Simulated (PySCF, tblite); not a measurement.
# C₃H₅BFSe radical: geometry, infrared bands and EPR parameters

Wanted: the infrared bands and EPR parameters of C₃H₅BFSe radical (`B[C@H]1[CH][C@H](F)[Se]1`), by calculation.

Programs: tblite 0.8.0 and PySCF 2.14.0, with density-fitted response routines of our own. Each step states its level of theory. These are calculated values for one molecule in the gas phase, unless marked as measured. Atoms count from 0, in the outputs and in this text.

### Step 1. The starting structure

11 atoms, charge 0, multiplicity 2; geometry from: force field or distance geometry start.

Bonds of the start (Å): B0–C1 1.59, C1–C2 1.49, C2–C3 1.52, C3–F4 1.38, C3–Se5 1.94, Se5–C1 1.94, B0–H6 1.19, B0–H7 1.19, C1–H8 1.11, C2–H9 1.10, C3–H10 1.10.

### Step 2. Geometry optimisation with GFN2-xTB

Job settings and geometry (Å):

```
{"job": {"kind": "relax", "xc": "GFN2-xTB", "basis": "xTB"}, "charge": 0, "multiplicity": 2}
B      1.585900    -0.209000    -0.281400
C      0.427000     0.861600    -0.057100
C     -0.651300     0.476700     0.903900
C     -1.440500    -0.432100    -0.021600
F     -0.884400    -1.698400     0.008400
Se    -0.875000     0.698800    -1.490200
H      1.362900    -1.351200    -0.517300
H      2.598700     0.237300    -0.721200
H      0.785900     1.887600     0.145400
H     -0.376900    -0.037700     1.831200
H     -2.526900    -0.430900     0.173800
```

Launch:

```bash
OMP_NUM_THREADS=1 python probes_run.py task.json out
```

One launch serves the whole session: the jobs run in the order shown.

The program printed:

```text
step      E/eV     max force
  0    -488.95272    2.366
  1    -489.17634    1.336
  2    -489.38021    0.869
  3    -489.45257    0.735
  4    -489.51795    0.691
  5    -489.54818    0.630
  6    -489.58555    0.445
  7    -489.61173    0.483
  8    -489.63426    0.482
  9    -489.65588    0.421
 10    -489.67402    0.341
 11    -489.68967    0.370
 12    -489.70359    0.301
 13    -489.71464    0.255
 14    -489.72664    0.303
 15    -489.74282    0.448
 16    -489.76683    0.574
 17    -489.80348    0.723
 18    -489.85068    0.921
 19    -489.90434    0.818
 20    -489.95073    0.648
 21    -489.94269    1.520
 22    -490.00930    0.500
 23    -490.02862    0.443
 24    -490.05387    0.431
 25    -490.07514    0.424
 26    -490.09526    0.426
 27    -490.12297    0.451
 28    -490.16308    0.560
 29    -490.20381    1.350
 30    -490.27389    0.769
 31    -490.37089    0.968
 32    -490.57213    0.979
 33    -490.73413    1.016
 34    -490.88331    1.005
 35    -490.98874    1.172
 36    -491.05959    0.999
 37    -491.12310    0.673
 38    -491.16004    0.569
 39    -491.18666    0.565
 40    -491.21057    0.407
 41    -491.22321    0.263
 42    -491.23172    0.279
 43    -491.23967    0.297
 44    -491.24852    0.360
 45    -491.25784    0.288
 46    -491.26660    0.279
 47    -491.27228    0.213
 48    -491.27691    0.224
 49    -491.28231    0.245
 50    -491.29015    0.241
 51    -491.29822    0.236
 52    -491.30507    0.219
 53    -491.31056    0.269
 54    -491.31555    0.206
 55    -491.31967    0.183
 56    -491.32283    0.128
 57    -491.32431    0.111
 58    -491.32537    0.097
 59    -491.32685    0.106
 60    -491.32938    0.166
 61    -491.33268    0.243
 62    -491.33676    0.266
 63    -491.34072    0.181
 64    -491.34362    0.145
 65    -491.34583    0.125
 66    -491.34791    0.114
 67    -491.34950    0.130
 68    -491.35090    0.098
 69    -491.35208    0.064
 70    -491.35286    0.047
 71    -491.35328    0.054
 72    -491.35353    0.048
 73    -491.35378    0.040
 74    -491.35401    0.029
 75    -491.35412    0.028
 76    -491.35417    0.020
 77    -491.35422    0.017
 78    -491.35427    0.016
 79    -491.35430    0.010
 80    -491.35432    0.009
```

Along the way: (not every step is listed)

```csv
step,energy from step 0 (eV),largest force (eV/Å)
0,0.0000,2.3658
1,-0.2236,1.3359
2,-0.4275,0.8691
3,-0.4998,0.7349
4,-0.5652,0.6905
5,-0.5955,0.6304
6,-0.6328,0.4452
7,-0.6590,0.4835
8,-0.6815,0.4821
14,-0.7739,0.3035
20,-0.9980,0.6482
26,-1.1425,0.4264
32,-1.6194,0.9790
38,-2.2073,0.5694
44,-2.2958,0.3600
50,-2.3374,0.2413
56,-2.3701,0.1279
62,-2.3840,0.2663
68,-2.3982,0.0975
74,-2.4013,0.0294
75,-2.4014,0.0276
76,-2.4015,0.0200
77,-2.4015,0.0170
78,-2.4015,0.0164
79,-2.4016,0.0103
80,-2.4016,0.0085
```

Close pairs (by a distance rule), those that changed most:

```csv
bond,before (Å),after (Å),change (Å)
C1–Se5,1.943,2.868,+0.925
B0–Se5,2.888,2.048,-0.840
C1–C2,1.495,1.330,-0.165
C3–Se5,1.938,1.992,+0.054
C2–C3,1.518,1.491,-0.028
C1–H8,1.106,1.081,-0.024
C3–F4,1.383,1.368,-0.016
C2–H9,1.095,1.081,-0.014
```

The next job starts from the end point, and lists it.

### Step 3. Harmonic vibrations with GFN2-xTB

Job settings and geometry (Å):

```
{"job": {"kind": "ir", "xc": "GFN2-xTB", "basis": "xTB"}, "charge": 0, "multiplicity": 2}
B      1.316568     0.123745    -0.781108
C      0.713471     0.587020     0.606325
C     -0.535014     0.257870     0.923442
C     -1.346724    -0.505084    -0.067291
F     -1.891305    -1.646567     0.452994
Se    -0.194102    -0.972291    -1.623445
H      2.266115    -0.591067    -0.704528
H      1.598201     1.005880    -1.528239
H      1.302343     1.160808     1.308826
H     -1.034975     0.499122     1.851340
H     -2.189154     0.083236    -0.464279
```

The program printed:

```text
mode    cm-1     km/mol
  1      78.8      0.58
  2     226.6      6.34
  3     244.7      3.63
  4     309.8      3.72
  5     434.9      3.92
  6     450.1      5.14
  7     538.9      2.96
  8     542.1      2.43
  9     667.4      1.68
 10     698.0      3.32
 11     777.2      9.00
 12     832.5      0.25
 13     924.6      9.32
 14     958.0     91.76
 15     982.0     33.50
 16    1027.0     64.26
 17    1089.6     15.72
 18    1095.5     76.46
 19    1151.1     23.41
 20    1233.9     15.25
 21    1286.1      6.00
 22    1619.7     27.41
 23    2399.3     19.12
 24    2440.6     68.76
 25    2838.3     14.82
 26    3054.1     16.82
 27    3071.4     54.20
```

The strongest bands and the atoms that carry them (share of the mass-weighted mode):

```csv
cm⁻¹,km/mol,atoms
958,91.8,"C3 27 %, B0 12 %, H6 11 %, F4 11 %"
982,33.5,"B0 20 %, C3 15 %, H7 14 %, H6 12 %"
1027,64.3,"H10 39 %, C3 33 %, F4 12 %"
1096,76.5,"H7 41 %, H6 40 %, B0 12 %"
1151,23.4,"H9 40 %, H8 23 %, C3 15 %, H10 12 %"
1620,27.4,"C2 50 %, C1 46 %"
2441,68.8,"H7 61 %, H6 34 %"
3071,54.2,"H8 69 %, H9 22 %"
```

The optimised geometry no longer has the bonds of the starting formula, so what follows describes that rearranged structure.

### Step 4. EPR parameters: B3LYP/def2-TZVP-core+pcH-1

Same as in step 3 but for these lines:

```diff
@@ -1,2 +1,2 @@
-{"job": {"kind": "ir", "xc": "GFN2-xTB", "basis": "xTB"}, "charge": 0, "multiplicity": 2}
+{"job": {"kind": "epr", "basis": "pcH-1"}, "charge": 0, "multiplicity": 2}
 B      1.316568     0.123745    -0.781108
```

With the program's defaults for keys left out, this is: UKS B3LYP, def2-TZVP-core on Se, pcH-1 on B C F H, non-relativistic, mean-field spin-orbit, GIAO.

The program printed:

```text
UKS, coarse grid
  cycle   1  E = -2643.43703169  |g| = 1.54e+00
  cycle   2  E = -2643.08516951  |g| = 1.14e+00
  cycle   3  E = -2643.33235206  |g| = 7.06e-01
  cycle   4  E = -2643.57339355  |g| = 1.26e-01
  cycle   5  E = -2643.57698884  |g| = 9.38e-02
  cycle   6  E = -2643.58153549  |g| = 1.95e-02
  cycle   7  E = -2643.58175259  |g| = 7.25e-03
  cycle   8  E = -2643.58179576  |g| = 3.82e-03
  cycle   9  E = -2643.58181464  |g| = 1.90e-03
  cycle  10  E = -2643.58181792  |g| = 1.13e-03
  cycle  11  E = -2643.58182080  |g| = 6.08e-04
UKS, final grid
  cycle   1  E = -2643.58183125  |g| = 2.43e-04
  cycle   2  E = -2643.58183131  |g| = 3.08e-04
  cycle   3  E = -2643.58183137  |g| = 1.04e-04
  cycle   4  E = -2643.58183140  |g| = 8.98e-05
  cycle   5  E = -2643.58183141  |g| = 3.29e-05
  cycle   6  E = -2643.58183141  |g| = 2.05e-05
E = -2643.58183141 Eh   <S^2> = 0.7537 (exact 0.7500)
g shifts (ppm)      1          2          3
  rmc          -224       -224       -224
  gc            -21         50         42
  oz_so       -3460      76118     226393
  total       -3629      76017     226218
hyperfine (MHz)  atom isotope    a_iso     a_fc   dipolar eigenvalues
    0   11B     -18.51     -20.60     -6.84     -4.93     11.78
    1   13C      -2.19      -2.36     -2.19      0.67      1.52
    2   13C       3.52       3.25     -2.46     -0.90      3.36
    3   13C      -9.12      -9.60     -2.27     -0.36      2.64
    4   19F      97.86      90.93    -28.90    -25.43     54.33
    5  77Se      50.14      19.62   -363.02   -345.02    708.04
    6    1H     213.91     213.76     -5.26     -2.25      7.51
    7    1H     200.35     200.21     -5.17     -2.85      8.02
    8    1H      -0.38      -0.47     -1.37     -0.76      2.13
    9    1H      -3.24      -3.33     -1.71     -1.14      2.85
   10    1H      57.37      57.33     -4.40     -0.42      4.82
```

Wall time 2.1 min (1 thread of Arm Neoverse V1, shared host); peak memory 1 GiB.

Principal g values 1.99869, 2.07834, 2.22854; g(iso) = 2.10185, against 2.00232 for a free electron.

Hyperfine couplings, nucleus by nucleus at this fixed geometry (no averaging over rotations):

```csv
nuclei,isotope,a(iso) (MHz),"a(iso) (G, at g = 2.0023)",largest dipolar term (MHz)
H6,1H,213.9,76.3,7.5
H7,1H,200.4,71.5,8.0
F4,19F,97.9,34.9,54.3
H10,1H,57.4,20.5,4.8
Se5,77Se,50.1,17.9,708.0
B0,11B,-18.5,-6.6,11.8
C3,13C,-9.1,-3.3,2.6
C2,13C,3.5,1.3,3.4
H9,1H,-3.2,-1.2,2.8
C1,13C,-2.2,-0.8,-2.2
H8,1H,-0.4,-0.1,2.1
```

Mulliken spin populations:

```csv
atom,value (e)
B0,-0.02
C1,-0.01
C2,0.03
C3,-0.02
F4,0.01
Se5,0.82
H6,0.10
H7,0.09
H8,0.00
H9,0.00
H10,0.02
```

Orbitals, density, ELF and potential are computed afterwards from the orbital file.

ELF in a plane through or near 7 of the atoms.

Ten even steps from '0' (0.00) to '9' (1.00):
```
0000000000000000000000000000
0000000000000000000000000000
0000000000000000000000000000
0000000036873000023200000000
0000000199997100699940000000
0000000399998302999983000000
0000000179998434999983000000
0000000025852573699830000000
0000000025842562154100000000
0000002223897445995200000000
0000014512344115612321100000
0000014632135436422422210000
0000012333685225863211100000
0000000112663662641000000000
0000000002553652650000000000
0000000001565347861000000000
0000000001468888862000000000
0000000000136777530000000000
0000000000002333100000000000
0000000000000000000000000000
```
The map spans 9.7 Å across and 9.0 Å up, centred on the molecule. Atoms in the plane (x, y in Å): B0 (-1.5, -0.4), C1 (-0.6, 0.9), C2 (0.7, 0.8), C3 (1.3, -0.5), Se5 (-0.1, -1.9), H8 (-1.1, 1.9), H9 (1.4, 1.7).

On the surface of density 0.002 e/bohr³ the electrostatic potential runs from -0.67 V near F4 to 1.37 V near H10.

The spin density lies nearest to Se5 68 %; H6, H7 about 9 % each.

### Step 5. Results

| quantity | value |
| --- | --- |
| strongest single infrared mode (GFN2-xTB) | 958 cm⁻¹, 92 km/mol |
| zero-point energy (GFN2-xTB) | 44.3 kcal/mol |
| g(iso) (B3LYP) | 2.10185 |
| ⟨S²⟩ | 0.754 (exact 0.75) |
| largest a(iso) | 1H on H6, 213.9 MHz |
| potential on the surface of density 0.002 e/bohr³, 1st and 99th percentile | -0.67 V and 1.37 V |

Relaxing lowered the energy by 2.402 eV in 80 steps; the close pair that moved most is C1–Se5, from 1.943 to 2.868 Å. The frame itself reshapes: C1···Se5 goes from 1.94 to 2.87 Å, B0···Se5 goes from 2.89 to 2.05 Å. No mode is imaginary among the 27: a minimum at this level. The strongest single mode, at 958 cm⁻¹, has its largest shares on C3, B0, H6 and F4 (the list is cut at 4 atoms). GFN2-xTB is a fitted tight-binding method: band positions and strengths are rough. Its intensities can rank the bands wrongly. The structure rearranged or came apart on optimisation; the results belong to the end geometry, not to the formula as drawn. Most of the unpaired spin sits on Se5 (0.82 e). The isotropic g lies 99.5 ppt above the free-electron value. The hyperfine terms hold no scalar relativity, which the heavier nuclei need. These values are for one conformer; the search (at its own cheap level) found 2 more, at 0.00, 4.27 kcal/mol (those within 0.05 may be mirror or relabelled copies), and measured spectra average over such forms.
